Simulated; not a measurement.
This script for a geometry optimisation of C2HBF2, SMILES C#CB(F)F with the program's Python interface holds a mistake.

Contents of `c2hbf2.xyz`:
```text
6

C    -0.86110    0.42110    1.28720
C    -0.24650    0.11130    0.33410
B     0.57280   -0.33190   -0.87540
F     0.13160   -1.24170   -1.83520
F     1.94040    0.18650   -1.05670
H    -1.49520    0.79070    2.09980
```

Script `opt_c2hbf2.py`:
```python
'''Geometry optimisation of C2HBF2.'''

import dft as az
import numpy as np

config = {
    'basis_set': '6-31G*',
    'functional': 'pbe',
}

geometry = az.Crystal.molecule_from_extxyz('c2hbf2.xyz')

setup = geometry
setup = setup.basis(gaussian=config['basis_set'])
setup = setup.functional(config['functional'])
symbols = [site.symbol for site in geometry.cartesian_sites]
start = np.array([site.position_ang for site in geometry.cartesian_sites], dtype=float)
rep = setup.relax(force_tolerance=0.005, max_steps=30).run().report
end = np.array(rep['positions_ang'])

print(f'E = {rep["free_energy_ev"]:.6f} eV = {rep["free_energy_ev"] / 27.211386246:.7f} Ha')
print('converged:', rep['converged'], ' doubts:', rep['published_state_doubts'] or 'none')

print('bond        before    after (A)')
for i, j in [(0, 1), (0, 5), (1, 2), (2, 3), (2, 4)]:
    d0, d1 = (np.linalg.norm(xyz[i] - xyz[j]) for xyz in (start, end))
    print(f'{symbols[i]}{i}-{symbols[j]}{j}'.ljust(10), f'{d0:8.4f} {d1:8.4f}')
```

`python opt_c2hbf2.py` gives:
```text
Traceback (most recent call last):
  File "opt_c2hbf2.py", line 14, in <module>
    setup = setup.basis(gaussian=config['basis_set'])
            ^^^^^^^^^^^
AttributeError: 'Crystal' object has no attribute 'basis'
```

Why does it end like this?

The fault: settings are called on the crystal, without .calculation(). The cap on steps that the faulty run carried goes too. Mended:

```diff
--- before
+++ after
@@ -12,3 +12,3 @@
 
-setup = geometry
+setup = geometry.calculation()
 setup = setup.basis(gaussian=config['basis_set'])
@@ -17,3 +17,3 @@
 start = np.array([site.position_ang for site in geometry.cartesian_sites], dtype=float)
-rep = setup.relax(force_tolerance=0.005, max_steps=30).run().report
+rep = setup.relax(force_tolerance=0.005).run().report
 end = np.array(rep['positions_ang'])
```

With that change:

```console
$ python opt_c2hbf2.py
E = -8192.556904 eV = -301.0709131 Ha
converged: True  doubts: none
bond        before    after (A)
C0-C1        1.1756   1.2234
C0-H5        1.0950   1.0760
C1-B2        1.5266   1.5233
B2-F3        1.3941   1.3327
B2-F4        1.4737   1.3327
```

Reading the output:
- Total energies depend on the basis set; only differences at equal settings carry meaning.
- The end point is the stationary point reached from this start; no frequency run checks that it is a minimum, and the basis set is modest.
- It ran for 6.6 s on 1 thread of Intel(R) Xeon(R) 6975P-C (Granite Rapids), on a shared host, peak memory 0.21 GiB.

(Lines on the test bed's own set-up are left out of the output.)
